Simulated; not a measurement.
# In3Se: properties of a relaxed candidate, part 4 of 4

Aim: for this structure of In3Se, compute bands, density of states and charges, tighten the relaxation, test it by its phonons and see how the gap depends on the functional.

DFT PBE, scalar-relativistic, plane waves, PAW.

**8. Level of theory: LDA**

File input.yaml:

```yaml
crystal:
  lattice:
    - [4.0159310837, 0.0, 0.0]
    - [-2.0079655419, 3.4778983383, 0.0]
    - [0.0, 0.0, 8.2266367979]
  atoms:
    - { symbol: In, position: [0.0, 0.0, 0.5] }
    - { symbol: In, position: [0.3333333333, 0.6666666667, 0.222308766] }
    - { symbol: In, position: [0.6666666667, 0.3333333333, 0.777691234] }
    - { symbol: Se, position: [0.0, 0.0, 0.0] }
basis:
  ecutwfc: 420
kpoints:
  mp_grid: { grid: [12, 12, 6] }
  band_path:
    path:
      - [[0.0, 0.0, 0.0], [0.5, 0.0, 0.0], [0.33333333, 0.33333333, 0.0], [0.0, 0.0, 0.0], [0.0, 0.0, 0.5], [0.5, 0.0, 0.5], [0.33333333, 0.33333333, 0.5], [0.0, 0.0, 0.5]]
      - [[0.5, 0.0, 0.5], [0.5, 0.0, 0.0]]
      - [[0.33333333, 0.33333333, 0.5], [0.33333333, 0.33333333, 0.0]]
    npoints: 14
hamiltonian:
  xc: lda
scf:
  occupations: { method: gaussian, width: 0.1 }
  n_extra_bands: 10
output:
  forces: true
  stress: true
  eigenvalues: true
  populations: true
  dos: { projected: true, de: 0.02, nscf_kmesh: { grid: [15, 15, 8] } }
  bader: true
  write_density: true
  write_potential: true
  elf: true
  volumetric_format: npy
```

On the command line:

```
$ dft run input.yaml --threads 1 --pin off --max-ram 2560MiB --backend cpu --events-out ev --progress --plain --runs-dir out
```

The program printed:

```text
Warning: RAYON_NUM_THREADS=1 ignored (pool sized by the plan → 1); use --threads N
scf.n_extra_bands = 10 over 28 filled bands (N_el = 55.0): the run solves 38 bands
Engine: dft, x86_64-unknown-linux-gnu
Pseudopotentials: kind: paw
Pseudopotential: In, paw, valence charge 13, recommended cutoff 420 eV (normal), In.paw
Pseudopotential: Se, paw, valence charge 16, recommended cutoff 420 eV (normal), Se.paw
Functional definition: SPW92
  exchange = slater_x
  correlation = pw_c
Crystal: 4 atoms, lattice volume = 114.901 Å³
Basis set: ecut = 420 eV, 2259 PW (Γ)
Bands: 38, of which v1, the nominal top of the filled ones, is band 28 counted from 1 (27 counted from 0)
Symmetry: 12 space group operations
Space group: P-3m1 (ITA 164), of the structure as read, at distance tolerance 4.9e-5 Å
k-points: 100 of 864
Non-local potential: In, projectors of the file, l = 0: 2, l = 1: 2, l = 2: 2, l = 3: 2
Non-local potential: Se, projectors of the file, l = 0: 2, l = 1: 2, l = 2: 3, l = 3: 1
PAW form: soft (Blöchl's): semilocal exchange-correlation on the pseudo side does not see the compensation charge
PAW frozen core: In, regenerated for the run's functional, and the local potential with it (the file was generated under x = pbe(κ = 0.804, μ = 0.2195149727645171), c = pbe(β = 0.06672455060314922))
PAW frozen core: Se, regenerated for the run's functional, and the local potential with it (the file was generated under x = pbe(κ = 0.804, μ = 0.2195149727645171), c = pbe(β = 0.06672455060314922))
PAW one-centre angular grid: In, 590 points (default); XC on 64 Gauss nodes
PAW one-centre angular grid: Se, 590 points (default); XC on 64 Gauss nodes
Initial density: superposition of atomic densities (neutral atoms: chi_scale 0, normalization atom), corrected by the library's trained network
Initial wavefunctions: pseudopotential atomic-orbital guess
Functional: x = slater, c = lda
SCF iter   1: F=—  HF=-21755.237702 eV  |F-HF|=—  |Δ(HF+E_count)|=         —  Δρ=6.21e-3  dr2=3.12e-2  ethr=1.77e-3  ⟨swp⟩=7.8  Hψ=17121  notcnv=0  defer=79
preconditioner: auto → Kerker (q_TF=auto, 2.413 Å⁻¹)  [metal: Δε(μ)=0.033 eV  Ē_g=15.765 eV  σ=0.100 eV  W_gap=0.18  n_scr=36 (ndim 8)  ℏωp=23.2 eV  f_vac=0.001  D(μ)=2.03/eV (n_scr^D=4)]
SCF iter   2: F=—  HF=-21755.224497 eV  |F-HF|=—  |Δ(HF+E_count)|=   1.32e-2  Δρ=3.27e-3  dr2=9.01e-3  ethr=5.67e-5  ⟨swp⟩=1.1  Hψ=4775  notcnv=0  defer=102
SCF iter   3: F=—  HF=-21755.221891 eV  |F-HF|=—  |Δ(HF+E_count)|=   2.61e-3  Δρ=6.70e-4  dr2=8.53e-4  ethr=1.64e-5  ⟨swp⟩=2.0  Hψ=4921  notcnv=0  defer=102
SCF iter   4: F=—  HF=-21755.221734 eV  |F-HF|=—  |Δ(HF+E_count)|=   1.57e-4  Δρ=3.11e-4  dr2=2.67e-4  ethr=1.55e-6  ⟨swp⟩=2.0  Hψ=6103  notcnv=0  defer=102
SCF iter   5: F=—  HF=-21755.221679 eV  |F-HF|=—  |Δ(HF+E_count)|=   5.50e-5  Δρ=1.41e-4  dr2=6.12e-5  ethr=4.85e-7  ⟨swp⟩=2.0  Hψ=4382  notcnv=0  defer=102
SCF iter   6: F=—  HF=-21755.221672 eV  |F-HF|=—  |Δ(HF+E_count)|=   7.11e-6  Δρ=8.69e-5  dr2=2.05e-5  ethr=1.11e-7  ⟨swp⟩=2.0  Hψ=6060  notcnv=0  defer=102
SCF iter   7: F=—  HF=-21755.221667 eV  |F-HF|=—  |Δ(HF+E_count)|=   4.99e-6  Δρ=4.39e-5  dr2=2.73e-6  ethr=3.73e-8  ⟨swp⟩=2.0  Hψ=6016  notcnv=0  defer=102
SCF iter   8: F=—  HF=-21755.221666 eV  |F-HF|=—  |Δ(HF+E_count)|=   9.45e-7  Δρ=1.06e-5  dr2=2.04e-7  ethr=4.95e-9  ⟨swp⟩=2.1  Hψ=5331  notcnv=0  defer=102
SCF iter   9: F=-21755.221666 eV  HF=-21755.221666 eV  |F-HF|=5.62e-9  |Δ(HF+E_count)|=   6.62e-8  Δρ=3.14e-6  dr2=1.06e-8  ethr=1.82e-10  ⟨swp⟩=12.9  Hψ=26159  notcnv=0
SCF 1 converged in 9 iterations: F = -21755.221666 eV  dr2 = 1.06e-8
NSCF: frozen V_eff on 129 k-points
NSCF: frozen V_eff on 192 k-points
SCF converged after 9 iterations
Free energy (F): -21755.221666 eV
Harris-Foulkes:  -21755.221666 eV  (|F-HF|=5.62e-9)
Internal energy: -21755.211617 eV  (E = F + TS)
E sigma→0 (E₀):  -21755.216641 eV
Entropy (-TS):   -0.010049 eV (-2.512 meV/atom)
Fermi energy:    8.160335 eV
--- Per-component energies (eV) ---
  E_band       = -537.675867
  E_kinetic    = 841.490504
  E_local      = -6255.732925  (includes V_loc(G=0)·N_el)
  E_nonlocal   = 519.092483
  E_hartree    = 2720.601631
  E_xc         = -744.203377
  E_vxc        = -401.120766  (∫ρ·V_xc dr)
  E_paw        = -13864.528820  (= ΣΔE_a)
  E_vpaw       = -682.603680  (= ΣTr[D̂ρ^β])
  E_aug_tail   = -0.000535  (compensation charges beyond the density's cutoff)
  E_ewald      = -4975.001550
  E_core_change = 3.070971  (= ΣΔE_core)
  E_smearing   = -0.010049  (= −TS)
  E_closure    = 0.000000  (closes the sum)
  Σ components = -21755.221666   (vs F -21755.221666, Δ=0.00e0)
--- Forces (eV/Å), atoms counted from 1 ---
  atom   1  In    -0.00000000    -0.00000000     0.00000000
  atom   2  In     0.00000000    -0.00000000    -0.11236961
  atom   3  In    -0.00000000     0.00000000     0.11236961
  atom   4  Se    -0.00000000    -0.00000000     0.00000000
  max |Σ_I F_I| component: 2.78e-17 eV/Å
--- Stress (GPa, compression-positive) ---
       -3.589585      -0.000000      -0.000000
       -0.000000      -3.589585       0.000000
       -0.000000       0.000000      -4.525582
  P = ⅓ Tr σ = -3.9016 GPa (-39.016 kbar)
--- Band table (eV; the first three rows and the last of 100) ---
  k-point 0: bands = ["-39.8664", "-39.8574", "-39.8574", "-39.8259", "-39.8259", "-6.4802", "-6.4802", "-6.3993", "-6.3775", "-6.3775", "-6.3159", "-6.3159", "-6.2888", "-6.2695", "-6.2695", "-6.2249", "-6.2249", "-6.2246", "-6.1099", "-6.1099", "-5.4792", "0.5025", "1.0998", "5.9918", "6.4705", "6.6513", "6.6513", "11.5205", "11.7968", "12.0829", "12.0829", "12.3448", "12.3448", "14.4911", "14.4911", "14.8449", "15.5708", "16.1233"]
  k-point 1: bands = ["-39.8664", "-39.8574", "-39.8574", "-39.8259", "-39.8259", "-6.4788", "-6.4788", "-6.3992", "-6.3796", "-6.3796", "-6.3127", "-6.3127", "-6.2913", "-6.2722", "-6.2722", "-6.2266", "-6.2266", "-6.2206", "-6.1079", "-6.1079", "-5.4801", "0.2650", "1.4951", "5.1412", "6.6524", "6.6524", "7.2940", "10.8292", "11.8999", "11.8999", "12.5857", "12.6025", "12.6025", "14.3053", "14.3053", "14.9008", "15.5748", "16.0671"]
  k-point 2: bands = ["-39.8664", "-39.8574", "-39.8574", "-39.8259", "-39.8259", "-6.4758", "-6.4758", "-6.3990", "-6.3834", "-6.3834", "-6.3073", "-6.3073", "-6.2956", "-6.2767", "-6.2767", "-6.2304", "-6.2304", "-6.2133", "-6.1041", "-6.1041", "-5.4818", "0.0162", "2.2070", "4.1257", "6.6547", "6.6547", "8.2257", "10.0747", "11.7242", "11.7242", "13.0042", "13.0042", "13.6217", "13.9018", "13.9018", "15.0564", "15.3923", "16.0426"]
  k-point 99: bands = ["-39.8662", "-39.8575", "-39.8575", "-39.8257", "-39.8257", "-6.5497", "-6.4509", "-6.4509", "-6.3834", "-6.3424", "-6.3424", "-6.3074", "-6.2860", "-6.2686", "-6.2686", "-6.2259", "-6.2259", "-6.1778", "-6.1529", "-6.1529", "-4.3654", "2.7772", "2.7772", "3.3549", "5.1391", "5.1391", "5.6002", "7.7133", "9.0489", "9.0489", "9.5398", "9.5398", "14.1545", "14.1545", "14.1630", "15.1334", "17.8309", "17.9098"]
--- Löwdin populations: 4 sites ---
  site symbol       q [e]
     0     In     12.9983
     1     In     12.8995
     2     In     12.8995
     3     Se     16.1325
  spilling = 0.001276 (of n_electrons = 55.000000)
--- Bader charges: 4 sites ---
  site symbol  charge [e]  shift [e]
     0     In      0.0750     0.0000
     1     In      0.3511     0.0000
     2     In      0.3511     0.0000
     3     Se     -0.7773     0.0000
  estimated error of the sums over rays = 1.9e-4 e
```

Wall time 80 s (1 thread of AMD EPYC 7R43 (Zen 3), shared host); peak memory 0.79 GiB.

Per atom:

```csv
atom,Löwdin electrons,Bader charge (e),Bader volume (Å³)
In1,13.00,+0.07,31.1
In2,12.90,+0.35,27.4
In3,12.90,+0.35,27.4
Se4,16.13,-0.78,28.9
```

bands.tsv at the labelled points (eV, zero at the Fermi level; the bands nearest the Fermi level):

```
point  band 24  band 25  band 26  band 27  band 28  band 29  band 30  band 31
    Γ    -2.17    -1.69    -1.51    -1.51     3.36     3.64     3.92     3.92
    M    -4.20    -3.47    -3.01    -2.44     0.58     0.87     2.18     2.70
    K    -4.30    -3.73    -2.44    -2.44    -0.94    -0.94     1.39     3.27
    Γ    -2.17    -1.69    -1.51    -1.51     3.36     3.64     3.92     3.92
    A    -4.79    -1.50    -1.50     0.67     1.38     3.50     3.50     5.26
    L    -4.73    -2.85    -2.41    -1.59    -0.93    -0.23     1.50     2.99
    H    -4.80    -3.02    -3.02    -2.56    -0.45     0.89     0.89     1.38
    A    -4.79    -1.50    -1.50     0.67     1.38     3.50     3.50     5.26
    L    -4.73    -2.85    -2.41    -1.59    -0.93    -0.23     1.50     2.99
    M    -4.20    -3.47    -3.01    -2.44     0.58     0.87     2.18     2.70
    H    -4.80    -3.02    -3.02    -2.56    -0.45     0.89     0.89     1.38
    K    -4.30    -3.73    -2.44    -2.44    -0.94    -0.94     1.39     3.27
```

States per cell in windows of 1 eV, from dos.tsv and pdos.tsv (zero at the Fermi level):

| from | to | total | In 5s | In 5p | Se 4p |
| --- | --- | --- | --- | --- | --- |
| -8 | -7 | 0.56 | 0.34 | 0.17 | 0.04 |
| -7 | -6 | 1.43 | 0.73 | 0.35 | 0.32 |
| -6 | -5 | 1.95 | 0.94 | 0.45 | 0.50 |
| -5 | -4 | 1.60 | 0.66 | 0.42 | 0.49 |
| -4 | -3 | 1.46 | 0.36 | 0.44 | 0.63 |
| -3 | -2 | 2.66 | 0.42 | 0.87 | 1.34 |
| -2 | -1 | 1.75 | 0.41 | 0.55 | 0.76 |
| -1 | 0 | 1.52 | 0.37 | 0.84 | 0.24 |
| 0 | 1 | 1.82 | 0.35 | 1.20 | 0.20 |
| 1 | 2 | 2.23 | 0.32 | 1.57 | 0.22 |
| 2 | 3 | 2.34 | 0.27 | 1.65 | 0.26 |
| 3 | 4 | 2.35 | 0.19 | 1.72 | 0.21 |
| 4 | 5 | 2.54 | 0.21 | 1.75 | 0.20 |
| 5 | 6 | 2.58 | 0.11 | 1.56 | 0.17 |

Below -8 eV lie 42 or so more states.

Density in a lattice plane of the grid's cell (edges 4.02 and 8.23 Å, at 0.000 of the third edge), which holds In and Se.

Values in e/Å³, 12 rows by 6 columns:
```
 2.19  0.63  0.15  0.08  0.15  0.63
 0.18  0.14  0.14  0.18  0.14  0.14
 0.06  0.07  0.14  0.24  0.14  0.07
 0.15  0.12  0.10  0.11  0.10  0.12
 2.43  0.66  0.11  0.06  0.11  0.66
12.89  2.60  0.15  0.06  0.15  2.60
 2.43  0.66  0.11  0.06  0.11  0.66
 0.15  0.12  0.10  0.11  0.10  0.12
 0.06  0.07  0.14  0.24  0.14  0.07
 0.18  0.14  0.14  0.18  0.14  0.14
 2.19  0.63  0.15  0.08  0.15  0.63
45.28  2.42  0.20  0.06  0.20  2.42
```
Columns run along the first of these edges and rows up along the second, over one cell in 6 and 12 even steps from the bottom left corner. Atoms in the plane (fractional): In at (0.00, 0.50), Se at (0.00, 0.00).

ELF in the same plane.

Values, 12 rows by 6 columns:
```
0.72 0.76 0.38 0.13 0.38 0.76
0.46 0.33 0.22 0.23 0.22 0.33
0.09 0.15 0.27 0.27 0.27 0.15
0.29 0.28 0.29 0.34 0.29 0.28
0.21 0.29 0.28 0.18 0.28 0.29
0.00 0.20 0.27 0.12 0.27 0.20
0.21 0.29 0.28 0.18 0.28 0.29
0.29 0.28 0.29 0.34 0.29 0.28
0.09 0.15 0.27 0.27 0.27 0.15
0.46 0.33 0.22 0.23 0.22 0.33
0.72 0.76 0.38 0.13 0.38 0.76
0.10 0.74 0.59 0.08 0.59 0.74
```
Columns run along the first of these edges and rows up along the second, over one cell in 6 and 12 even steps from the bottom left corner. Atoms in the plane (fractional): In at (0.00, 0.50), Se at (0.00, 0.00).

Both are smooth fields of the valence electrons: close to the nuclei they are not physical.

Outside the cores ELF peaks at 0.80 in the shell around Se, 0.9 Å from Se.

**9. The levels side by side**

```csv
level,gap (eV),pressure (GPa),CPU time,against the first
PBE,0.00,0.0,2 min,× 1
LDA,0.00,-3.9,81 s,× 0.69
```

All at the geometry relaxed with the first.

**10. Summary of results**

This closing draws on all 4 parts.

```
                       quantity                          value
                            gap                   none (metal)
      states at the Fermi level           1.83 per eV per cell
                  Bader charges  In +0.08 to +0.38, Se -0.84 e
                      gap (LDA)                   none (metal)
states at the Fermi level (LDA)           1.81 per eV per cell
            Bader charges (LDA)  In +0.07 to +0.35, Se -0.78 e
```

In words: It comes out metallic. Of the projected weight within 0.25 eV of the Fermi level, the largest part is In 5p (63 %) and In 5s (21 %). Charge transfer between the atoms is moderate (Bader charges up to 0.8 e). All levels find a metal. At this fixed cell LDA gives -3.9 GPa, so it would relax to a smaller volume. Spin polarisation is off in the runs that give these values; a magnetic solution could lie lower.
